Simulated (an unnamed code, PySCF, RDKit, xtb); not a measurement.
# CH2AlClSi: a search for the lowest isomer, part 2 of 2

Given the formula CH2AlClSi and nothing else, which arrangement of the atoms is the most stable in the gas at 298.15 K, and what are its properties?

xtb, the unnamed code and PySCF; isolated molecules. The steps go on from the part before.

## (10) c971a at CCSD(T)/def2-TZVP

Input file input.yaml:

```yaml
crystal:
  periodic: [false, false, false]
  atoms:
    - {symbol: C, position_ang: [0.490562, -0.835154, 0.655228]}
    - {symbol: Al, position_ang: [-0.554328, -1.747950, -0.616617]}
    - {symbol: Cl, position_ang: [-2.397929, -2.421267, -1.347385]}
    - {symbol: Si, position_ang: [1.684244, -1.423623, -0.522982]}
    - {symbol: H, position_ang: [0.505365, -0.255753, 1.587541]}
    - {symbol: H, position_ang: [3.178684, -1.219796, -0.479155]}
basis:
  gaussian:
    orbitals: def2-TZVP
correlation:
  method: ccsd_t
  frozen_orbitals: {Al: 5, Si: 5, H: 0, Cl: 5, C: 1}
```

Run with:

```console
$ dft run input.yaml --threads 1 --pin off --max-ram 2610MiB --events-out events.jsonl --progress --plain --runs-dir runs
```

The program printed, cut to the lines that bear on the results:

```text
Warning: RAYON_NUM_THREADS=1 ignored (pool sized by the plan → 1); use --threads N
Functional definition: HF
  name "HF"
[...]
958 factors; integrals over basis functions are off by at most 1.1e-3 eV
[...]
mean field -28011.74114218 eV, -1029.4124999352 hartree, gradient 2.1e-6 eV, S^2 0.000000; 0 other end points of the search recorded, 0 dependent functions left out
16 core orbitals not correlated: weight in the atoms' cores, before any rotation towards them, 1.000 or more for the frozen orbitals, at most 0.000 for the correlated occupied ones
reference -28011.74114218 eV, -1029.4124999352 hartree; 10, 10 occupied and 128, 128 virtual orbitals, 958 factors
second order -14.10087368 eV of doubles, -0.00000000 eV of singles
cycle   1  -14.64461462 eV  change   -5.4e-1 eV  update   9.8e-2
[...]
cycle  10  -15.14204857 eV  change    2.0e-5 eV  update   1.4e-5
perturbative correction -0.81428049 eV, -0.0299242562 hartree
Total energy: -28027.69747125 eV, -1029.9988842127 hartree
```

Wall time 20 s (1 thread of Intel Xeon Platinum 8488C (Sapphire Rapids), shared host); peak memory 0.93 GiB.

For c364a the log finds that unrestricted Hartree-Fock orbitals lie lower, a sign to watch the closed-shell reference there.

## (11) Putting it together

Energies in kcal/mol from c975a; G adds the thermal terms to the CCSD(T)/def2-TZVP energy.

| label | SMILES | spin | r2SCAN-D4/def2-SVP, relaxed | HF/def2-TZVP | MP2/def2-TZVP | CCSD(T)/def2-TZVP | G | share at equilibrium | T1 |
| --- | --- | --- | --- | --- | --- | --- | --- | --- | --- |
| c975a | [Si]=[CH][AlH][Cl] | singlet | 0.0 | 0.0 | 0.0 | 0.0 | 0.0 | 100.0 % | 0.015 |
| c971a | [Cl][Al]1[CH]=[SiH]1 | singlet | 5.9 | 15.7 | 9.0 | 10.3 | 12.2 | < 0.1 % | 0.015 |
| c364a | [CH2][Si][Al][Cl] ‡ | singlet | 16.0 | 28.5 | 21.3 | 17.5 | 19.2 | < 0.1 % | 0.018 |

‡ marks the bonded skeleton alone, with all bonds drawn single: no Lewis structure was assigned that passes a check against the bond lengths.

Lowest found: c975a, `[Si]=[CH][AlH][Cl]`, a singlet of point group Cs. Bond lengths: C1–Al2 1.912 Å, Al2–Cl3 2.137 Å, C1–Si4 1.710 Å, C1–H5 1.099 Å, Al2–H6 1.578 Å. Angles: C1–Al2–Cl3 113.8°, Al2–C1–Si4 107.6°, C1–Al2–H6 128.1°, Cl3–Al2–H6 118.1°, Al2–C1–H5 116.5°, Si4–C1–H5 135.9°.

```xyz
6

C     1.6523   -0.0956    0.2198
Al    0.8355    0.4716   -1.4136
Cl    1.4560    2.4121   -2.0598
Si    2.6950    1.1570    0.7375
H     1.3653   -1.0885    0.5929
H    -0.2080   -0.3084   -2.3034
```

## (12) Density, orbitals and dipole (PBE0/def2-TZVPD)

Input file input.yaml:

```yaml
crystal:
  periodic: [false, false, false]
  atoms:
    - {symbol: C, position_ang: [1.652332, -0.095609, 0.219778]}
    - {symbol: Al, position_ang: [0.835546, 0.471622, -1.413636]}
    - {symbol: Cl, position_ang: [1.455961, 2.412133, -2.059821]}
    - {symbol: Si, position_ang: [2.695028, 1.156954, 0.737469]}
    - {symbol: H, position_ang: [1.365335, -1.088537, 0.592925]}
    - {symbol: H, position_ang: [-0.208011, -0.308375, -2.303425]}
basis:
  gaussian:
    orbitals: def2-TZVPD
hamiltonian:
  xc: pbe0
output:
  forces: true
  orbitals: {seedname: orbitals}
```

Run with:

```console
$ dft run input.yaml --threads 1 --pin off --max-ram 2610MiB --events-out events.jsonl --progress --plain --runs-dir runs
```

The program printed, cut to the lines that bear on the results:

```text
Warning: RAYON_NUM_THREADS=1 ignored (pool sized by the plan → 1); use --threads N
Functional definition: PBE0
  name "PBE0"
[...]
1174 factors; their error is unknown
[...]
mean field -28056.15519279 eV, -1031.0446861902 hartree, gradient 3.7e-5 eV, S^2 0.000000; 0 other end points of the search recorded, 0 dependent functions left out
[...]
reference -28056.15523387 eV, -1031.0446876996 hartree; 26, 26 occupied and 161, 161 virtual orbitals, 1174 factors
Total energy: -28056.15523387 eV, -1031.0446876996 hartree
Atom 0 at     1.652332    -0.095609     0.219778 Å, force     0.149033    -0.007698     0.223668 eV/Å
Atom 1 at     0.835546     0.471622    -1.413636 Å, force     0.101927     0.093893     0.071722 eV/Å
Atom 2 at     1.455961     2.412133    -2.059821 Å, force    -0.038515    -0.123553     0.043312 eV/Å
Atom 3 at     2.695028     1.156954     0.737469 Å, force    -0.344379    -0.353978    -0.219074 eV/Å
Atom 4 at     1.365335    -1.088537     0.592925 Å, force     0.104213     0.362311    -0.136694 eV/Å
Atom 5 at    -0.208011    -0.308375    -2.303425 Å, force     0.027721     0.029025     0.017066 eV/Å
Dipole moment:     0.030411    -0.272159     0.260961 e Å
```

It took 7.5 s on 1 thread of Intel Xeon Platinum 8488C (Sapphire Rapids), shared host.

## (13) Frequencies after a tight-binding relaxation (GFN2-xTB)

Input file start.xyz:

```xyz
6
c975a
C      1.652332    -0.095609     0.219778
Al     0.835546     0.471622    -1.413636
Cl     1.455961     2.412133    -2.059821
Si     2.695028     1.156954     0.737469
H      1.365335    -1.088537     0.592925
H     -0.208011    -0.308375    -2.303425
```

Run with:

```console
$ xtb start.xyz --gfn 2 --ohess tight
```

The program printed, cut to the lines that bear on the results:

```text
* xtb version 6.7.1
[...]
          :  # basis functions                  36          :
[...]
          :  # electrons                        20          :
[...]
          :  Hamiltonian                  GFN2-xTB          :
[...]
          :  net charge                          0          :
          :  unpaired electrons                  0          :
[...]
   *** convergence criteria satisfied after 17 iterations ***
[...]
   *** GEOMETRY OPTIMIZATION CONVERGED AFTER 10 ITERATIONS ***
[...]
   *** convergence criteria satisfied after 3 iterations ***
[...]
         ::                     SUMMARY                     ::
         :::::::::::::::::::::::::::::::::::::::::::::::::::::
         :: total energy             -10.489560846254 Eh    ::
         :: gradient norm              0.000167485690 Eh/a0 ::
         :: HOMO-LUMO gap              2.534951350644 eV    ::
         ::.................................................::
         :: SCC energy               -10.567904808503 Eh    ::
         :: -> isotropic ES            0.035602429285 Eh    ::
         :: -> anisotropic ES          0.001224225187 Eh    ::
         :: -> anisotropic XC         -0.021306641835 Eh    ::
         :: -> dispersion             -0.004497310979 Eh    ::
         :: repulsion energy           0.078343962249 Eh    ::
         :: add. restraining           0.000000000000 Eh    ::
         :: total charge              -0.000000000000 e     ::
         :::::::::::::::::::::::::::::::::::::::::::::::::::::
[...]
        10        2.0000           -0.3338496              -9.0845 (HOMO)
        11                         -0.2406907              -6.5495 (LUMO)
[...]
     #   Z          covCN         q      C6AA      α(0)
     1   6 C        2.653    -0.291    36.053     9.823
     2  13 Al       3.071     0.276    95.453    19.909
     3  17 Cl       0.770    -0.267   107.475    15.858
     4  14 Si       1.468     0.361   194.279    29.779
     5   1 H        0.926     0.058     2.222     2.331
     6   1 H        0.881    -0.137     7.076     4.164
[...]
          | TOTAL ENERGY              -10.489560846153 Eh   |
          | TOTAL ENTHALPY            -10.461421172323 Eh   |
          | TOTAL FREE ENERGY         -10.497725530908 Eh   |
          | GRADIENT NORM               0.000168265353 Eh/α |
[...]
```

## (14) Electronic excitations (TD-B3LYP/def2-SVPD)

An in-house driver calls PySCF's response routines at TD-B3LYP/def2-SVPD; it has no typed input.

The program printed:

```text
coarse grid: 7200 points
cycle   1  E = -1030.9208158137  dE =  2.027e-01  |g| = 6.373e-01  |ddm| = 2.901e+00
cycle   2  E = -1030.4774035632  dE =  4.434e-01  |g| = 1.239e+00  |ddm| = 1.893e+00
cycle   3  E = -1031.0220223041  dE = -5.446e-01  |g| = 2.119e-01  |ddm| = 1.439e+00
cycle   4  E = -1031.0387630330  dE = -1.674e-02  |g| = 6.287e-02  |ddm| = 3.888e-01
cycle   5  E = -1031.0399901241  dE = -1.227e-03  |g| = 1.095e-02  |ddm| = 9.535e-02
cycle   6  E = -1031.0400366355  dE = -4.651e-05  |g| = 3.698e-03  |ddm| = 2.283e-02
cycle   7  E = -1031.0400412141  dE = -4.579e-06  |g| = 6.753e-04  |ddm| = 5.950e-03
final grid: 57520 points
cycle   8  E = -1031.1636826174  dE = -5.973e-06  |g| = 2.399e-03  |ddm| = 1.883e-02
cycle   9  E = -1031.1636811381  dE =  1.479e-06  |g| = 3.239e-03  |ddm| = 7.311e-03
cycle  10  E = -1031.1636840197  dE = -2.882e-06  |g| = 8.387e-04  |ddm| = 4.177e-03
cycle  11  E = -1031.1636842625  dE = -2.428e-07  |g| = 8.179e-05  |ddm| = 9.679e-04
cycle  12  E = -1031.1636842649  dE = -2.417e-09  |g| = 1.607e-05  |ddm| = 1.479e-04
cycle  13  E = -1031.1636842650  dE = -1.057e-10  |g| = 3.576e-06  |ddm| = 2.607e-05
converged SCF energy = -1031.1636842650

Static polarisability (au): isotropic 83.946, principal 63.795 83.991 104.054

Singlet excitations
state   eV       nm        f      main configurations
  1   3.1618    392.1   0.00150   H->L 1.00
  2   3.7285    332.5   0.02178   H-1->L 0.91
  3   4.2950    288.7   0.01295   H-1->L+1 0.98
  4   4.5140    274.7   0.08670   H->L+1 0.83
  5   5.5360    224.0   0.01012   H-2->L 0.89
  6   5.6252    220.4   0.00055   H-1->L+2 0.94
  7   5.7158    216.9   0.05291   H->L+3 0.93
  8   5.7531    215.5   0.00327   H-3->L 0.98

Triplet excitations (Tamm-Dancoff, eV): 2.7301 2.8451 3.1508
```

The roots found:

| excited state | energy (eV) | strength |
| --- | --- | --- |
| 1 | 3.162 | 0.0015 |
| 2 | 3.728 | 0.0218 |
| 3 | 4.295 | 0.0129 |
| 4 | 4.514 | 0.0867 |
| 5 | 5.536 | 0.0101 |
| 6 | 5.625 | 0.0006 |
| 7 | 5.716 | 0.0529 |
| 8 | 5.753 | 0.0033 |

## (15) NMR shieldings (GIAO PBE0/pcSseg-1)

An in-house driver calls PySCF's response routines at GIAO PBE0/pcSseg-1; it has no typed input.

The program printed:

```text
coarse grid: 7200 points
cycle   1  E = -1030.8353139457  dE =  2.078e-01  |g| = 5.879e-01  |ddm| = 2.449e+00
cycle   2  E = -1030.5669507586  dE =  2.684e-01  |g| = 1.037e+00  |ddm| = 1.444e+00
cycle   3  E = -1030.9228022021  dE = -3.559e-01  |g| = 1.803e-01  |ddm| = 1.128e+00
cycle   4  E = -1030.9340344956  dE = -1.123e-02  |g| = 4.150e-02  |ddm| = 2.643e-01
cycle   5  E = -1030.9344319393  dE = -3.974e-04  |g| = 7.034e-03  |ddm| = 4.834e-02
cycle   6  E = -1030.9344487706  dE = -1.683e-05  |g| = 2.543e-03  |ddm| = 1.249e-02
cycle   7  E = -1030.9344506950  dE = -1.924e-06  |g| = 3.335e-04  |ddm| = 3.333e-03
final grid: 57520 points
cycle   8  E = -1030.9558381681  dE = -9.219e-06  |g| = 4.391e-03  |ddm| = 1.007e-02
cycle   9  E = -1030.9558283242  dE =  9.844e-06  |g| = 6.959e-03  |ddm| = 8.524e-03
cycle  10  E = -1030.9558420331  dE = -1.371e-05  |g| = 1.234e-03  |ddm| = 6.553e-03
cycle  11  E = -1030.9558424697  dE = -4.367e-07  |g| = 2.106e-04  |ddm| = 1.540e-03
cycle  12  E = -1030.9558424839  dE = -1.422e-08  |g| = 2.708e-05  |ddm| = 2.666e-04
cycle  13  E = -1030.9558424841  dE = -1.630e-10  |g| = 8.787e-06  |ddm| = 3.339e-05
converged SCF energy = -1030.9558424841

GIAO shielding tensors (ppm)
atom      isotropic    diamagn.    paramagn.     s11        s22        s33       span
  0 C       34.650     264.150    -229.499   -144.572     56.291    192.232    336.805
  1 Al     340.412     795.837    -455.425    240.356    370.335    410.544    170.188
  2 Cl     880.222    1148.705    -268.483    782.049    867.784    990.834    208.785
  3 Si    -145.442     877.987   -1023.429   -710.532   -271.807    546.012   1256.544
  4 H       25.240      31.048      -5.808     17.907     25.789     32.025     14.119
  5 H       25.890      27.956      -2.066     22.644     23.512     31.514      8.870
```

Isotropic shieldings, averaged over atoms that the bond graph makes equivalent (absolute, not shifts):

| atoms | shielding (ppm) |
| --- | --- |
| C1 | 34.7 |
| Al2 | 340.4 |
| Cl3 | 880.2 |
| Si4 | -145.4 |
| H5 | 25.24 |
| H6 | 25.89 |

## (16) The cation at the same geometry (PBE0/def2-TZVPD)

input.yaml: that of step 12 with these lines changed.

```diff
@@ -12,6 +12,7 @@
     orbitals: def2-TZVPD
+total_charge: 1
+magnetization:
+  spin_polarized: true
+  initial_magnetization: 1
 hamiltonian:
-  xc: pbe0
-output:
-  forces: true
-  orbitals: {seedname: orbitals}
+  xc: {name: PBE0}
```

Run with:

```console
$ dft run input.yaml --threads 1 --pin off --max-ram 2610MiB --events-out events.jsonl --progress --plain --runs-dir runs
```

The program printed:

```text
Warning: RAYON_NUM_THREADS=1 ignored (pool sized by the plan → 1); use --threads N
[... 2 set-up lines as earlier in the session ...]
  parameter a = 0.25
  parameter kappa = 0.804
  parameter beta = 0.06672455060314922
  exchange = (1 - a)*pbe_x(kappa = kappa, mu = beta*pi^2/3) + a*exact_x
  correlation = pbe_c(beta = beta)
1174 factors; their error is unknown
mean field evaluation 1: about -28027.8680 eV, gradient 6.0e1 eV
mean field evaluation 2: about -27938.5863 eV, gradient 1.1e2 eV
mean field evaluation 4: about -28044.5969 eV, gradient 1.8e1 eV
mean field evaluation 8: about -28046.7727 eV, gradient 3.8e-1 eV
mean field evaluation 16: about -28046.8227 eV, gradient 1.0e-2 eV
mean field evaluation 32: about -28047.1053 eV, gradient 1.4e-5 eV
mean field -28047.10528685 eV, -1030.7121082811 hartree, gradient 8.8e-6 eV, S^2 0.754200; 2 other end points of the search recorded, 0 dependent functions left out
reference -28047.10532607 eV, -1030.7121097224 hartree; 26, 25 occupied and 161, 162 virtual orbitals, 1174 factors
Total energy: -28047.10532607 eV, -1030.7121097224 hartree
```

It took 32 s on 1 thread of Intel Xeon Platinum 8488C (Sapphire Rapids), shared host; peak memory 0.78 GiB.

Difference from the parent: 9.05 eV.

## (17) The anion at the same geometry (PBE0/def2-TZVPD)

Input file input.yaml:

```yaml
basis:
  gaussian: {orbitals: def2-TZVPD}
crystal:
  periodic: [false, false, false]
  atoms:
    - symbol: C
      position_ang: [1.652332, -0.095609, 0.219778]
    - symbol: Al
      position_ang: [0.835546, 0.471622, -1.413636]
    - symbol: Cl
      position_ang: [1.455961, 2.412133, -2.059821]
    - symbol: Si
      position_ang: [2.695028, 1.156954, 0.737469]
    - symbol: H
      position_ang: [1.365335, -1.088537, 0.592925]
    - symbol: H
      position_ang: [-0.208011, -0.308375, -2.303425]
total_charge: -1
magnetization: {spin_polarized: true, initial_magnetization: 1}
hamiltonian: {xc: {name: PBE0}}
scf: {lower_state_search: off}
```

Run with:

```console
$ dft run input.yaml --threads 1 --pin off --max-ram 2610MiB --events-out events.jsonl --progress --plain --runs-dir runs
```

The program printed, cut to the lines that bear on the results:

```text
Warning: RAYON_NUM_THREADS=1 ignored (pool sized by the plan → 1); use --threads N
[... 2 set-up lines as earlier in the session ...]
[...]
1174 factors; their error is unknown
[...]
mean field -28056.88824792 eV, -1031.0716254691 hartree, gradient 9.7e-6 eV, S^2 0.758727; 0 other end points of the search recorded, 0 dependent functions left out
reference -28056.88829314 eV, -1031.0716271308 hartree; 27, 26 occupied and 160, 161 virtual orbitals, 1174 factors
Total energy: -28056.88829314 eV, -1031.0716271308 hartree
Checks for a lower state left out: stability, starts, cluster_reference, orbital_swaps, neighbouring_geometries, increment
```

Wall time 7.5 s (1 thread of Intel Xeon Platinum 8488C (Sapphire Rapids), shared host).

Parent less the species with the added electron: 0.73 eV.

## (18) The triplet at the same geometry (PBE0/def2-TZVPD)

input.yaml: that of step 17 with these lines changed.

```diff
@@ -1,3 +1 @@
-basis:
-  gaussian: {orbitals: def2-TZVPD}
 crystal:
@@ -17,5 +15,9 @@
       position_ang: [-0.208011, -0.308375, -2.303425]
-total_charge: -1
-magnetization: {spin_polarized: true, initial_magnetization: 1}
-hamiltonian: {xc: {name: PBE0}}
-scf: {lower_state_search: off}
+basis:
+  gaussian:
+    orbitals: def2-TZVPD
+magnetization:
+  spin_polarized: true
+  initial_magnetization: 2
+hamiltonian:
+  xc: pbe0
```

Run with:

```console
$ dft run input.yaml --threads 1 --pin off --max-ram 2610MiB --events-out events.jsonl --progress --plain --runs-dir runs
```

The program printed, cut to the lines that bear on the results:

```text
Warning: RAYON_NUM_THREADS=1 ignored (pool sized by the plan → 1); use --threads N
[... 7 set-up lines as earlier in the session ...]
1174 factors; their error is unknown
mean field evaluation 1: about -28042.1776 eV, gradient 4.7e1 eV
mean field evaluation 2: about -28002.0710 eV, gradient 7.9e1 eV
mean field evaluation 4: about -28053.0475 eV, gradient 8.0e0 eV
mean field evaluation 8: about -28053.4737 eV, gradient 2.2e-1 eV
mean field evaluation 16: about -28053.5194 eV, gradient 2.2e-3 eV
mean field evaluation 32: about -28053.5194 eV, gradient 1.1e-5 eV
mean field -28053.51936549 eV, -1030.9478213234 hartree, gradient 6.2e-6 eV, S^2 2.015984; 4 other end points of the search recorded, 0 dependent functions left out
reference -28053.51940825 eV, -1030.9478228948 hartree; 27, 25 occupied and 160, 162 virtual orbitals, 1174 factors
Total energy: -28053.51940825 eV, -1030.9478228948 hartree
```

Run time: 32 s. Hardware: 1 thread of Intel Xeon Platinum 8488C (Sapphire Rapids), shared host; peak memory 0.79 GiB.

It lies 2.64 eV above the singlet.

## (19) Stability of the closed-shell solution (PBE0/def2-SVP)

Input file input.py:

```python
from pyscf import gto, dft

system = gto.M(
    atom='''
C        1.652332      -0.095609       0.219778
Al       0.835546       0.471622      -1.413636
Cl       1.455961       2.412133      -2.059821
Si       2.695028       1.156954       0.737469
H        1.365335      -1.088537       0.592925
H       -0.208011      -0.308375      -2.303425
''',
    charge=0,
    max_memory=1860,
    spin=0,
    verbose=3,
    basis='def2-svp',
)

mf = dft.RKS(system)
mf.xc = 'pbe0'
mf = mf.density_fit(auxbasis='def2-universal-jkfit')
mf.max_cycle = 100
mf.grids.level = 3
mf.kernel()
if not mf.converged:
    mf = mf.newton().run(mf.mo_coeff, mf.mo_occ)

etot = mf.e_tot
print('E = %.10f Eh' % etot)
mo_i, mo_e, stable_i, stable_e = mf.stability(internal=True, external=True, return_status=True)
print('stable: internal', stable_i, 'external', stable_e)
```

Run with:

```console
$ OMP_NUM_THREADS=1 python input.py
```

The program printed:

```text
converged SCF energy = -1030.65797073296
E = -1030.6579707330 Eh
<class 'pyscf.df.df_jk.DFRKS'> wavefunction is stable in the internal stability analysis
<class 'pyscf.df.df_jk.DFRKS'> wavefunction is stable in the real -> complex stability analysis
<class 'pyscf.df.df_jk.DFRKS'> wavefunction is stable in the RHF/RKS -> UHF/UKS stability analysis
stable: internal True external True
```

## (20) Outcome

The summary covers parts 1 to 2.

| quantity | value |
| --- | --- |
| lowest structure found | [Si]=[CH][AlH][Cl], singlet, Cs |
| next finalist | [Cl][Al]1[CH]=[SiH]1, singlet, 12.2 kcal/mol higher in G |
| share at equilibrium, among the finalists | 100.0 % |
| funnel | 59 starts, 43 minima at GFN2-xTB, 17 screening runs, 6 relaxed, 3 ranked |
| harmonic wavenumbers, lowest and highest (r2SCAN-D4/def2-SVP) | 57 and 3175 cm⁻¹ |
| rotational constants, same geometry | 0.1905, 0.08094, 0.05681 cm⁻¹ |
| dipole moment (PBE0/def2-TZVPD) | 1.82 D |
| HOMO energy (PBE0/def2-TZVPD) | -7.20 eV |
| LUMO energy (PBE0/def2-TZVPD) | -2.39 eV |
| HOMO–LUMO gap (PBE0/def2-TZVPD) | 4.81 eV |
| lowest excitation (TD-B3LYP/def2-SVPD) | 3.16 eV (f = 0.002) |
| strongest of the states computed, same level | 4.51 eV (f = 0.087) |
| lowest triplet excitation, same level, Tamm-Dancoff | 2.73 eV |
| vertical ionisation energy | 9.05 eV |
| vertical electron affinity | 0.73 eV |
| vertical triplet less singlet | +2.64 eV |

In words: The search ends on `[Si]=[CH][AlH][Cl]`. Among the finalists first place is clear (12.2 kcal/mol); structures outside the list aren't covered. r2SCAN-D4/def2-SVP, relaxed, HF/def2-TZVP and MP2/def2-TZVP already put its bonding pattern lowest among the structures in one piece. One minimum inside the window was never screened. Lowest found is not proven lowest: the search is finite, and each finalist counts with one conformer. Patterns outside the rules of the enumeration were met only by chance.
